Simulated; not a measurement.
# ZnBi2O6: from a guess to a relaxed structure, part 3 of 4

Where does this trial cell of ZnBi2O6 go when cell and atoms are let free?

DFT PBE, scalar-relativistic, plane waves, PAW. The steps go on from the part before.

### 4 Full relaxation

The end of the coarse run is made exact in the group found at a tolerance of 0.06 Å and reduced to its primitive cell.

File input.yaml:

```yaml
crystal:
  lattice:
    - [0.0, 3.7943622542, 3.7943622542]
    - [3.7943622542, 0.0, 3.7943622542]
    - [3.7943622542, 3.7943622542, 0.0]
  atoms:
    - { symbol: Zn, position: [0.0, 0.0, 0.0] }
    - { symbol: Bi, position: [0.25, 0.25, 0.25] }
    - { symbol: Bi, position: [0.75, 0.75, 0.75] }
    - { symbol: O, position: [0.7516636875, 0.2483363125, 0.2483363125] }
    - { symbol: O, position: [0.2483363125, 0.7516636875, 0.7516636875] }
    - { symbol: O, position: [0.2483363125, 0.7516636875, 0.2483363125] }
    - { symbol: O, position: [0.7516636875, 0.2483363125, 0.7516636875] }
    - { symbol: O, position: [0.2483363125, 0.2483363125, 0.7516636875] }
    - { symbol: O, position: [0.7516636875, 0.7516636875, 0.2483363125] }
basis:
  ecutwfc: 420
kpoints:
  mp_grid: { grid: [8, 8, 8] }
hamiltonian:
  xc: pbe
scf:
  occupations: { method: gaussian, width: 0.1 }
output:
  forces: true
  stress: true
  eigenvalues: true
  write_density: true
  write_potential: true
  elf: true
  volumetric_format: npy
relax:
  adjacent_minimum: "off"
  f_tol: 0.01
  max_steps: 80
  cell: { stress_tol: 0.05 }
```

Command:

```
dft run input.yaml --threads 1 --pin off --max-ram 2048MiB --backend cpu --events-out ev --progress --plain --runs-dir out
```

Standard output:

```text
Warning: RAYON_NUM_THREADS=1 ignored (pool sized by the plan → 1); use --threads N
Engine: dft, aarch64-unknown-linux-gnu
Pseudopotentials: kind: paw
Pseudopotential: Zn, paw, valence charge 12, recommended cutoff 420 eV (normal), Zn.paw
Pseudopotential: Bi, paw, valence charge 15, recommended cutoff 420 eV (normal), Bi.paw
Pseudopotential: O, paw, valence charge 6, recommended cutoff 420 eV (normal), O.paw
Functional definition: PBE
  parameter kappa = 0.804
  parameter beta = 0.06672455060314922
  exchange = pbe_x(kappa = kappa, mu = beta*pi^2/3)
  correlation = pbe_c(beta = beta)
Crystal: 9 atoms, lattice volume = 109.256 Å³
Basis set: ecut = 420 eV, 2109 PW (Γ), exchange–correlation on 72×72×72 points (8 copies of the dense FFT grid, shifted against one another)
Bands: 48, of which v1, the nominal top of the filled ones, is band 39 counted from 1 (38 counted from 0)
Symmetry: 48 space group operations
Space group: Fm-3m (ITA 225), of the structure as read, at distance tolerance 4.8e-5 Å
k-points: 29 of 512
Non-local potential: Zn, projectors of the file, l = 0: 2, l = 1: 2, l = 2: 3, l = 3: 1
Non-local potential: Bi, projectors of the file, l = 0: 2, l = 1: 2, l = 2: 2, l = 3: 2
Non-local potential: O, projectors of the file, l = 0: 2, l = 1: 2, l = 2: 1
PAW form: soft (Blöchl's): semilocal exchange-correlation on the pseudo side does not see the compensation charge
PAW one-centre angular grid: Zn, 590 points (default); XC on 64 Gauss nodes
PAW one-centre angular grid: Bi, 590 points (default); XC on 64 Gauss nodes
PAW one-centre angular grid: O, 110 points (default); XC on 64 Gauss nodes
Initial density: superposition of atomic densities (neutral atoms: chi_scale 0, normalization atom), corrected by the library's trained network
Initial wavefunctions: pseudopotential atomic-orbital guess
Functional: x = pbe(κ = 0.804, μ = 0.2195149727645171), c = pbe(β = 0.06672455060314922)
SCF iter   1: F=—  HF=-31504.653564 eV  |F-HF|=—  |Δ(HF+E_count)|=         —  Δρ=6.23e-3  dr2=2.32e-2  ethr=1.77e-3  ⟨swp⟩=5.9  Hψ=5544  notcnv=0  defer=27
preconditioner: auto → Kerker (q_TF=auto, 2.579 Å⁻¹)  [metal: Δε(μ)=0.028 eV  Ē_g=15.073 eV  σ=0.100 eV  W_gap=0.16  n_scr=26 (ndim 8)  ℏωp=31.4 eV  f_vac=0.004  D(μ)=6.70/eV (n_scr^D=64)]
SCF iter   2: F=—  HF=-31504.649227 eV  |F-HF|=—  |Δ(HF+E_count)|=   4.34e-3  Δρ=1.97e-3  dr2=4.13e-3  ethr=2.97e-5  ⟨swp⟩=2.0  Hψ=2291  notcnv=0  defer=29
SCF iter   3: F=—  HF=-31504.648724 eV  |F-HF|=—  |Δ(HF+E_count)|=   5.03e-4  Δρ=1.14e-3  dr2=1.53e-3  ethr=5.30e-6  ⟨swp⟩=2.0  Hψ=2032  notcnv=0  defer=29
SCF iter   4: F=—  HF=-31504.648488 eV  |F-HF|=—  |Δ(HF+E_count)|=   2.36e-4  Δρ=3.26e-4  dr2=2.46e-4  ethr=1.96e-6  ⟨swp⟩=2.0  Hψ=1917  notcnv=0  defer=29
SCF iter   5: F=—  HF=-31504.648479 eV  |F-HF|=—  |Δ(HF+E_count)|=   8.88e-6  Δρ=1.40e-4  dr2=3.65e-5  ethr=3.15e-7  ⟨swp⟩=2.1  Hψ=1837  notcnv=0  defer=29
SCF iter   6: F=—  HF=-31504.648508 eV  |F-HF|=—  |Δ(HF+E_count)|=   2.89e-5  Δρ=3.93e-5  dr2=2.61e-6  ethr=4.68e-8  ⟨swp⟩=2.1  Hψ=2016  notcnv=0  defer=29
SCF iter   7: F=—  HF=-31504.648509 eV  |F-HF|=—  |Δ(HF+E_count)|=   1.33e-6  Δρ=2.45e-5  dr2=9.29e-7  ethr=3.35e-9  ⟨swp⟩=2.0  Hψ=1889  notcnv=0  defer=29
SCF iter   8: F=—  HF=-31504.648509 eV  |F-HF|=—  |Δ(HF+E_count)|=   8.22e-8  Δρ=6.42e-6  dr2=1.16e-7  ethr=1.19e-9  ⟨swp⟩=2.0  Hψ=1609  notcnv=0  defer=29
SCF iter   9: F=-31504.648509 eV  HF=-31504.648509 eV  |F-HF|=2.83e-9  |Δ(HF+E_count)|=   1.27e-8  Δρ=2.05e-6  dr2=5.28e-9  ethr=1.28e-10  ⟨swp⟩=14.9  Hψ=10274  notcnv=0
SCF 1 converged in 9 iterations: F = -31504.648509 eV  dr2 = 5.28e-9
relax step   1: F+E_penalty+E_count = -31504.64850949 eV  Δ(F+E_penalty+E_count) = +0.000e0 eV  max|allowed force component| = 2.572e-2 eV/Å  Δτ_max = 0.0000 Å  P = +0.125 GPa  Ω = 109.256 Å³  (9 SCF iters, dr2 threshold 1.00e-7 eV, accepted)
Crystal: 9 atoms, lattice volume = 109.245 Å³
Initial density: handed on by an earlier stage of this run
Initial wavefunctions: those handed on with the density
iter 1 solved again at ethr=8.57e-8 eV; its pass at ethr=3.10e-3 eV (dr2=6.69e-5 eV) is discarded
SCF iter   1: F=—  HF=-31504.648635 eV  |F-HF|=—  |Δ(HF+E_count)|=         —  Δρ=3.32e-4  dr2=6.62e-5  ethr=8.57e-8  ⟨swp⟩=1.0  Hψ=4392  notcnv=0
preconditioner: auto → Kerker (q_TF=auto, 2.579 Å⁻¹)  [metal: Δε(μ)=0.016 eV  Ē_g=15.075 eV  σ=0.100 eV  W_gap=0.09  n_scr=26 (ndim 8)  ℏωp=31.4 eV  f_vac=0.006  D(μ)=6.79/eV (n_scr^D=64)]
SCF iter   2: F=—  HF=-31504.648636 eV  |F-HF|=—  |Δ(HF+E_count)|=   1.04e-6  Δρ=9.88e-5  dr2=5.16e-6  ethr=8.49e-8  ⟨swp⟩=2.0  Hψ=1537  notcnv=0
SCF iter   3: F=—  HF=-31504.648645 eV  |F-HF|=—  |Δ(HF+E_count)|=   9.56e-6  Δρ=4.95e-5  dr2=2.20e-6  ethr=6.61e-9  ⟨swp⟩=2.0  Hψ=1583  notcnv=0
SCF iter   4: F=—  HF=-31504.648645 eV  |F-HF|=—  |Δ(HF+E_count)|=   3.56e-7  Δρ=1.06e-5  dr2=1.25e-7  ethr=2.82e-9  ⟨swp⟩=1.1  Hψ=1396  notcnv=0
iter 5 did not close the SCF: its close was put off for the readings that it lacked (scf_convergence_deferred on its scf_iter line)
SCF iter   5: F=-31504.648645 eV  HF=-31504.648645 eV  |F-HF|=6.12e-9  |Δ(HF+E_count)|=   2.42e-8  Δρ=2.85e-6  dr2=1.73e-8  ethr=1.60e-10  ⟨swp⟩=2.0  Hψ=1816  notcnv=0
SCF iter   6: F=-31504.648645 eV  HF=-31504.648645 eV  |F-HF|=3.02e-10  |Δ(HF+E_count)|=   1.74e-9  Δρ=1.17e-6  dr2=3.55e-9  ethr=2.22e-11  ⟨swp⟩=6.4  Hψ=8715  notcnv=0
SCF 2 converged in 6 iterations: F = -31504.648645 eV  dr2 = 3.55e-9
relax step   2: F+E_penalty+E_count = -31504.64864491 eV  Δ(F+E_penalty+E_count) = -1.354e-4 eV  max|allowed force component| = 1.220e-2 eV/Å  Δτ_max = 0.0008 Å  P = +0.096 GPa  Ω = 109.245 Å³  energy of the carried Pulay correction = +5.271e-5 eV  (6 SCF iters, dr2 threshold 4.13e-8 eV, accepted)
Crystal: 9 atoms, lattice volume = 109.340 Å³
iter 1 solved again at ethr=1.18e-7 eV; its pass at ethr=3.10e-3 eV (dr2=9.19e-5 eV) is discarded
SCF iter   1: F=—  HF=-31504.648229 eV  |F-HF|=—  |Δ(HF+E_count)|=         —  Δρ=3.68e-4  dr2=9.42e-5  ethr=1.18e-7  ⟨swp⟩=2.0  Hψ=5517  notcnv=0
preconditioner: auto → Kerker (q_TF=auto, 2.579 Å⁻¹)  [metal: Δε(μ)=0.016 eV  Ē_g=15.067 eV  σ=0.100 eV  W_gap=0.09  n_scr=26 (ndim 8)  ℏωp=31.4 eV  f_vac=0.006  D(μ)=6.79/eV (n_scr^D=64)]
SCF iter   2: F=—  HF=-31504.648226 eV  |F-HF|=—  |Δ(HF+E_count)|=   3.14e-6  Δρ=9.31e-5  dr2=7.71e-6  ethr=1.18e-7  ⟨swp⟩=2.0  Hψ=1537  notcnv=0
SCF iter   3: F=—  HF=-31504.648225 eV  |F-HF|=—  |Δ(HF+E_count)|=   6.20e-7  Δρ=4.97e-5  dr2=2.72e-6  ethr=9.88e-9  ⟨swp⟩=2.3  Hψ=1972  notcnv=0
SCF iter   4: F=—  HF=-31504.648225 eV  |F-HF|=—  |Δ(HF+E_count)|=   4.30e-7  Δρ=1.45e-5  dr2=1.98e-7  ethr=3.49e-9  ⟨swp⟩=1.3  Hψ=1401  notcnv=0
SCF iter   5: F=—  HF=-31504.648225 eV  |F-HF|=—  |Δ(HF+E_count)|=   4.31e-8  Δρ=4.12e-6  dr2=2.55e-8  ethr=2.54e-10  ⟨swp⟩=2.4  Hψ=1998  notcnv=0
SCF iter   6: F=-31504.648225 eV  HF=-31504.648225 eV  |F-HF|=1.01e-9  |Δ(HF+E_count)|=   3.25e-9  Δρ=1.29e-6  dr2=4.08e-9  ethr=2.94e-11  ⟨swp⟩=8.0  Hψ=8712  notcnv=0
SCF 3 converged in 6 iterations: F = -31504.648225 eV  dr2 = 4.08e-9
relax step   3: F+E_penalty+E_count = -31504.64822487 eV  Δ(F+E_penalty+E_count) = +4.200e-4 eV  max|allowed force component| = 7.855e-4 eV/Å  Δτ_max = 0.0004 Å  P = -0.057 GPa  Ω = 109.340 Å³  energy of the carried Pulay correction = -3.932e-4 eV  (6 SCF iters, dr2 threshold 2.30e-8 eV, accepted)
[... 11 lines left out ...]
relax step   4: F+E_penalty+E_count = -31504.64844237 eV  Δ(F+E_penalty+E_count) = -2.175e-4 eV  max|allowed force component| = 1.788e-5 eV/Å  Δτ_max = 0.0001 Å  P = -0.002 GPa  Ω = 109.296 Å³  energy of the carried Pulay correction = -1.837e-4 eV  (6 SCF iters, dr2 threshold 8.10e-9 eV, accepted)
Initial wavefunctions: pseudopotential atomic-orbital guess (no wavefunctions were taken with the density)
iter 1 solved again at ethr=8.82e-8 eV; its pass at ethr=3.10e-3 eV (dr2=6.88e-5 eV) is discarded
SCF iter   1: F=—  HF=-31504.648675 eV  |F-HF|=—  |Δ(HF+E_count)|=         —  Δρ=5.26e-6  dr2=7.27e-9  ethr=8.82e-8  ⟨swp⟩=3.9  Hψ=9785  notcnv=0
eigensolver tolerance schedule: the retry pair's looser diagonalisation over-reported the residual by 9462.05 of it (diagonalisation noise at 0.37 of the residual, at the tolerance the schedule requests for it); recorded, not acted on — ethr = c·dr2/N_el stays at c = 1.0e-1
SCF iter   2: F=—  HF=-31504.648669 eV  |F-HF|=—  |Δ(HF+E_count)|=   6.55e-6  Δρ=2.23e-6  dr2=1.50e-9  ethr=9.32e-12  ⟨swp⟩=3.9  Hψ=3874  notcnv=0
SCF iter   3: F=—  HF=-31504.648669 eV  |F-HF|=—  |Δ(HF+E_count)|=  7.09e-10  Δρ=1.09e-6  dr2=5.27e-10  ethr=1.92e-12  ⟨swp⟩=2.9  Hψ=2646  notcnv=0
SCF iter   4: F=—  HF=-31504.648669 eV  |F-HF|=—  |Δ(HF+E_count)|=  3.71e-10  Δρ=3.49e-7  dr2=1.43e-10  ethr=1.00e-12  ⟨swp⟩=2.3  Hψ=2530  notcnv=0
iter 5 did not close the SCF: its close was put off for the readings that it lacked (scf_convergence_deferred on its scf_iter line)
SCF iter   5: F=-31504.648669 eV  HF=-31504.648669 eV  |F-HF|=3.64e-12  |Δ(HF+E_count)|=  1.46e-11  Δρ=1.19e-7  dr2=4.21e-11  ethr=1.00e-12  ⟨swp⟩=1.0  Hψ=1392  notcnv=0
iter 6 did not close the SCF: its close was put off for the readings that it lacked (scf_convergence_deferred on its scf_iter line)
SCF iter   6: F=-31504.648669 eV  HF=-31504.648669 eV  |F-HF|=2.91e-11  |Δ(HF+E_count)|=  7.28e-12  Δρ=5.56e-8  dr2=6.13e-12  ethr=1.00e-12  ⟨swp⟩=1.0  Hψ=1392  notcnv=0
iter 7 did not close the SCF: its close was put off for the readings that it lacked (scf_convergence_deferred on its scf_iter line)
SCF iter   7: F=-31504.648669 eV  HF=-31504.648669 eV  |F-HF|=0.00e0  |Δ(HF+E_count)|=  7.28e-12  Δρ=1.04e-8  dr2=1.45e-13  ethr=1.00e-12  ⟨swp⟩=1.0  Hψ=1392  notcnv=0
iter 8 did not close the SCF: its close was put off for the readings that it lacked (scf_convergence_deferred on its scf_iter line)
SCF iter   8: F=-31504.648669 eV  HF=-31504.648669 eV  |F-HF|=3.64e-12  |Δ(HF+E_count)|=  7.28e-12  Δρ=3.35e-9  dr2=1.57e-14  ethr=1.00e-12  ⟨swp⟩=1.0  Hψ=1392  notcnv=0
SCF iter   9: F=-31504.648669 eV  HF=-31504.648669 eV  |F-HF|=7.28e-12  |Δ(HF+E_count)|=  3.64e-12  Δρ=7.58e-10  dr2=3.52e-16  ethr=1.00e-12  ⟨swp⟩=3.0  Hψ=4317  notcnv=0
SCF 5 converged in 9 iterations: F = -31504.648669 eV  dr2 = 3.52e-16
relax step   5: F+E_penalty+E_count = -31504.64866881 eV  Δ(F+E_penalty+E_count) = -2.264e-4 eV  max|allowed force component| = 5.383e-6 eV/Å  Δτ_max = 0.0000 Å  P = +0.001 GPa  Ω = 109.296 Å³  stress off target by 8.05e-4 GPa  SCF on the basis re-selected at this cell (its energy is not comparable with the rows above)  (9 SCF iters)
basis re-selected at this cell: Δ(F+E_penalty+E_count) = -2.264e-4 eV, ΔP = +0.003 GPa vs the last step (what re-selecting the basis moved, of the pressure what is left beyond the Pulay correction that the steps carried, after the strain that the cell walked since its last selection, with what the two solves' SCF thresholds leave and, on support functions, any second-order correction that the steps lacked; it is no measure of the basis error at this ecutwfc). This SCF's stress stands 8.05e-4 GPa from its target on what of the cell is left free (relax.cell.stress_tol is 5.00e-2 GPa) and its largest allowed force component is 5.38e-6 eV/Å (relax.f_tol is 1.00e-2 eV/Å): within both
SCF converged after 9 iterations
Free energy (F): -31504.648669 eV
Harris-Foulkes:  -31504.648669 eV  (|F-HF|=7.28e-12)
Internal energy: -31504.614751 eV  (E = F + TS)
E sigma→0 (E₀):  -31504.631710 eV
Entropy (-TS):   -0.033918 eV (-3.769 meV/atom)
Fermi energy:    9.644920 eV
--- Per-component energies (eV) ---
  E_band       = -62.674034
  E_kinetic    = 1765.699655
  E_local      = -5873.180932  (includes V_loc(G=0)·N_el)
  E_nonlocal   = 2020.776592
  E_hartree    = 2042.465469
  E_xc         = -883.061145
  E_vxc        = -905.399411  (∫ρ·V_xc dr)
  E_paw        = -24083.818251  (= ΣΔE_a)
  E_vpaw       = -1155.513637  (= ΣTr[D̂ρ^β])
  E_aug_tail   = 0.012761  (compensation charges beyond the density's cutoff)
  E_ewald      = -6493.508900
  E_smearing   = -0.033918  (= −TS)
  E_closure    = 0.000000  (closes the sum)
  Σ components = -31504.648669   (vs F -31504.648669, Δ=0.00e0)
--- Forces (eV/Å), atoms counted from 1 ---
  atom   1  Zn     0.00000000    -0.00000000     0.00000000
  atom   2  Bi    -0.00000000    -0.00000000    -0.00000000
  atom   3  Bi     0.00000000     0.00000000     0.00000000
  atom   4  O     -0.00000538    -0.00000000    -0.00000000
  atom   5  O      0.00000538     0.00000000     0.00000000
  atom   6  O      0.00000000    -0.00000538     0.00000000
  atom   7  O     -0.00000000     0.00000538    -0.00000000
  atom   8  O     -0.00000000     0.00000000    -0.00000538
  atom   9  O      0.00000000    -0.00000000     0.00000538
  max |Σ_I F_I| component: 3.47e-18 eV/Å
--- Stress (GPa, compression-positive) ---
        0.000805       0.000000       0.000000
        0.000000       0.000805       0.000000
        0.000000       0.000000       0.000805
  P = ⅓ Tr σ = 0.0008 GPa (0.008 kbar)
--- Band table (eV; the first three rows and the last of 29) ---
  k-point 0: bands = ["-12.5525", "-12.5525", "-12.5387", "-12.5387", "-12.5387", "-12.4504", "-12.4504", "-12.4504", "-12.4357", "-12.4357", "-8.8651", "-6.7402", "-6.7402", "-6.7402", "-6.4147", "-6.4147", "1.2798", "1.4147", "2.3283", "2.3283", "2.3283", "2.7069", "2.7069", "4.0160", "5.1965", "5.1965", "5.1965", "5.2026", "5.2026", "5.2026", "8.5250", "8.5250", "8.5250", "9.0967", "9.0967", "9.0967", "9.7374", "9.7374", "9.7374", "10.4800", "10.4800", "16.0158", "16.0158", "16.0158", "16.4959", "16.4959", "16.4959", "19.3345"]
  k-point 1: bands = ["-12.5477", "-12.5477", "-12.5348", "-12.5339", "-12.5339", "-12.4524", "-12.4522", "-12.4522", "-12.4396", "-12.4396", "-8.8016", "-6.8274", "-6.7388", "-6.7388", "-6.4383", "-6.4383", "0.9703", "1.2540", "2.3552", "2.3552", "2.5487", "2.6788", "2.6788", "4.1099", "5.2427", "5.2427", "5.3621", "5.3621", "5.4039", "5.5871", "8.4579", "8.4579", "8.5655", "9.0217", "9.0766", "9.0766", "9.6533", "9.6533", "9.6871", "10.4147", "10.4147", "15.6002", "15.9151", "15.9151", "15.9235", "16.2278", "16.2278", "19.5487"]
  k-point 2: bands = ["-12.5341", "-12.5341", "-12.5236", "-12.5209", "-12.5209", "-12.4589", "-12.4580", "-12.4580", "-12.4508", "-12.4508", "-8.6184", "-7.0688", "-6.7301", "-6.7301", "-6.5003", "-6.5003", "0.5338", "0.9050", "2.4120", "2.4120", "2.6258", "2.6258", "2.7831", "4.3985", "5.4240", "5.4240", "5.7307", "5.7307", "5.8620", "6.5126", "8.2205", "8.2205", "8.6824", "8.9454", "9.0536", "9.0536", "9.4017", "9.4017", "9.5472", "10.2979", "10.2979", "14.5983", "14.6139", "15.6822", "15.6822", "15.7635", "15.7635", "20.0432"]
  k-point 28: bands = ["-12.5165", "-12.5124", "-12.5124", "-12.5065", "-12.4741", "-12.4741", "-12.4668", "-12.4668", "-12.4617", "-12.4601", "-7.8979", "-7.3426", "-7.1016", "-7.1016", "-6.5696", "-6.5384", "0.0841", "0.0841", "2.3943", "2.5939", "2.5994", "2.7782", "2.7782", "5.4229", "6.2498", "6.7383", "6.7383", "6.8698", "6.8698", "7.2147", "7.7171", "7.8879", "7.8930", "8.8149", "8.8149", "9.1461", "9.1461", "9.2169", "9.2169", "9.6617", "10.1819", "13.1135", "13.3343", "14.2447", "14.4055", "14.7117", "14.7117", "21.0678"]
--- Relaxed structure (4 steps of the walk, 4 accepted, 1 SCFs on fresh bases) ---
  F+E_penalty+E_count = -31504.64866881 eV   max|allowed force component| = 5.383e-6 eV/Å   (the final SCF, on the basis selected at the relaxed cell)
  cell:  # Å, volume = 109.2955 Å³
    - [1.7754157768668277e-34, 3.7948167216971775, 3.7948167216971775]
    - [3.7948167216971775, -7.722644078905087e-35, 3.7948167216971775]
    - [3.7948167216971775, 3.7948167216971775, 4.076297626316472e-34]
  atoms:
    - { symbol: Zn, position: [-1.0318399376389229e-20, -7.143507260577159e-21, 8.730953318483209e-21] }
    - { symbol: Bi, position: [0.25, 0.25, 0.25] }
    - { symbol: Bi, position: [0.7500000000000001, 0.7500000000000001, 0.7500000000000001] }
    - { symbol: O, position: [0.7514903132221432, 0.2485096867778568, 0.2485096867778568] }
    - { symbol: O, position: [0.2485096867778568, 0.7514903132221432, 0.7514903132221433] }
    - { symbol: O, position: [0.2485096867778568, 0.7514903132221432, 0.2485096867778568] }
    - { symbol: O, position: [0.7514903132221432, 0.2485096867778568, 0.7514903132221433] }
    - { symbol: O, position: [0.24850968677785676, 0.24850968677785676, 0.7514903132221432] }
    - { symbol: O, position: [0.7514903132221432, 0.7514903132221432, 0.2485096867778568] }
```

Wall time 55 s (1 thread of Arm Neoverse V1, shared host); peak memory 0.45 GiB.

Relaxation path:

```csv
step,E - E(step 1) (eV/cell),largest force component (eV/Å),pressure (GPa),volume (Å³)
1,0.0000,0.0257,0.13,109.26
2,-0.0001,0.0122,0.10,109.25
3,0.0003,0.0008,-0.06,109.34
4,0.0001,0.0000,0.00,109.30
5,-0.0002,0.0000,0.00,109.30
```

Step 1 is the start. Step 5 repeats the geometry before it on a plane-wave basis chosen anew for that cell, so its energy need not be comparable with the rows above.

Lengths and angles in the start's conventional setting:

|  | before | after | change |
| --- | --- | --- | --- |
| a (Å) | 7.589 | 7.590 | 0.0 % |
| b (Å) | 7.589 | 7.590 | 0.0 % |
| c (Å) | 7.589 | 7.590 | 0.0 % |
| volume (Å³/atom) | 12.14 | 12.14 | 0.0 % |
| shortest distance (Å) | 1.885 | 1.886 | +0.1 % |
| space group (0.01 Å) | Fm-3m | Fm-3m | same |

The run keeps the 48 symmetry operations of the start, so it could not have lowered the symmetry.

The maps below are laid out on this run's own conventional cell (a, b, c = 7.590, 7.590, 7.590 Å).

Density in a lattice plane of the grid's cell (edges 7.59 and 7.59 Å, at 0.000 of the third edge), which holds Zn and O.

Values in e/Å³, 12 rows by 12 columns:
```
 1.76  0.51  0.56  1.67  0.43  0.07  0.07  0.07  0.43  1.67  0.56  0.50
 1.89  0.56  0.13  0.13  0.11  0.43  1.48  0.43  0.11  0.13  0.13  0.56
 7.36  1.67  0.13  0.06  0.13  1.67  7.36  1.67  0.13  0.06  0.13  1.67
 1.48  0.43  0.11  0.13  0.13  0.56  1.89  0.56  0.13  0.13  0.11  0.43
 0.07  0.07  0.43  1.67  0.56  0.51  1.76  0.50  0.56  1.67  0.43  0.07
 0.02  0.07  1.48  7.36  1.89  1.76 45.16  1.76  1.89  7.36  1.48  0.07
 0.07  0.07  0.43  1.67  0.56  0.50  1.76  0.51  0.56  1.67  0.43  0.07
 1.48  0.43  0.11  0.13  0.13  0.56  1.89  0.56  0.13  0.13  0.11  0.43
 7.36  1.67  0.13  0.06  0.13  1.67  7.36  1.67  0.13  0.06  0.13  1.67
 1.89  0.56  0.13  0.13  0.11  0.43  1.48  0.43  0.11  0.13  0.13  0.56
 1.76  0.50  0.56  1.67  0.43  0.07  0.07  0.07  0.43  1.67  0.56  0.51
45.16  1.76  1.89  7.36  1.48  0.07  0.02  0.07  1.48  7.36  1.89  1.76
```
Columns run along the first of these edges and rows up along the second, over one cell in 12 and 12 even steps from the bottom left corner. Atoms in the plane (fractional): Zn at (0.00, 0.00), Zn at (0.50, 0.50), O at (0.25, 1.00), O at (0.75, 0.50), O at (0.25, 0.50), O at (0.75, 1.00), O at (0.00, 0.25), O at (0.50, 0.75), O at (0.00, 0.75), O at (0.50, 0.25).

ELF in the same plane.

Values, 12 rows by 12 columns:
```
0.09 0.15 0.52 0.84 0.59 0.03 0.10 0.03 0.59 0.84 0.52 0.15
0.73 0.52 0.07 0.17 0.07 0.59 0.76 0.59 0.06 0.17 0.07 0.52
0.33 0.84 0.17 0.04 0.17 0.84 0.33 0.84 0.17 0.04 0.17 0.84
0.76 0.59 0.07 0.17 0.07 0.52 0.73 0.52 0.07 0.17 0.06 0.59
0.10 0.03 0.59 0.84 0.52 0.15 0.09 0.15 0.52 0.84 0.59 0.03
0.01 0.10 0.76 0.33 0.73 0.09 0.00 0.09 0.73 0.33 0.76 0.10
0.10 0.03 0.59 0.84 0.52 0.15 0.09 0.15 0.52 0.84 0.59 0.03
0.76 0.59 0.06 0.17 0.07 0.52 0.73 0.52 0.07 0.17 0.07 0.59
0.33 0.84 0.17 0.04 0.17 0.84 0.33 0.84 0.17 0.04 0.17 0.84
0.73 0.52 0.07 0.17 0.06 0.59 0.76 0.59 0.07 0.17 0.07 0.52
0.09 0.15 0.52 0.84 0.59 0.03 0.10 0.03 0.59 0.84 0.52 0.15
0.00 0.09 0.73 0.33 0.76 0.10 0.01 0.10 0.76 0.33 0.73 0.09
```
Columns run along the first of these edges and rows up along the second, over one cell in 12 and 12 even steps from the bottom left corner. Atoms in the plane (fractional): Zn at (0.00, 0.00), Zn at (0.50, 0.50), O at (0.25, 1.00), O at (0.75, 0.50), O at (0.25, 0.50), O at (0.75, 1.00), O at (0.00, 0.25), O at (0.50, 0.75), O at (0.00, 0.75), O at (0.50, 0.25).

Both are smooth fields of the valence electrons: close to the nuclei they are not physical.

Maxima of ELF outside the ion cores: 0.86 beside O, off the lines to its neighbours, 0.6 Å from O.

[end of part 3 of 4]
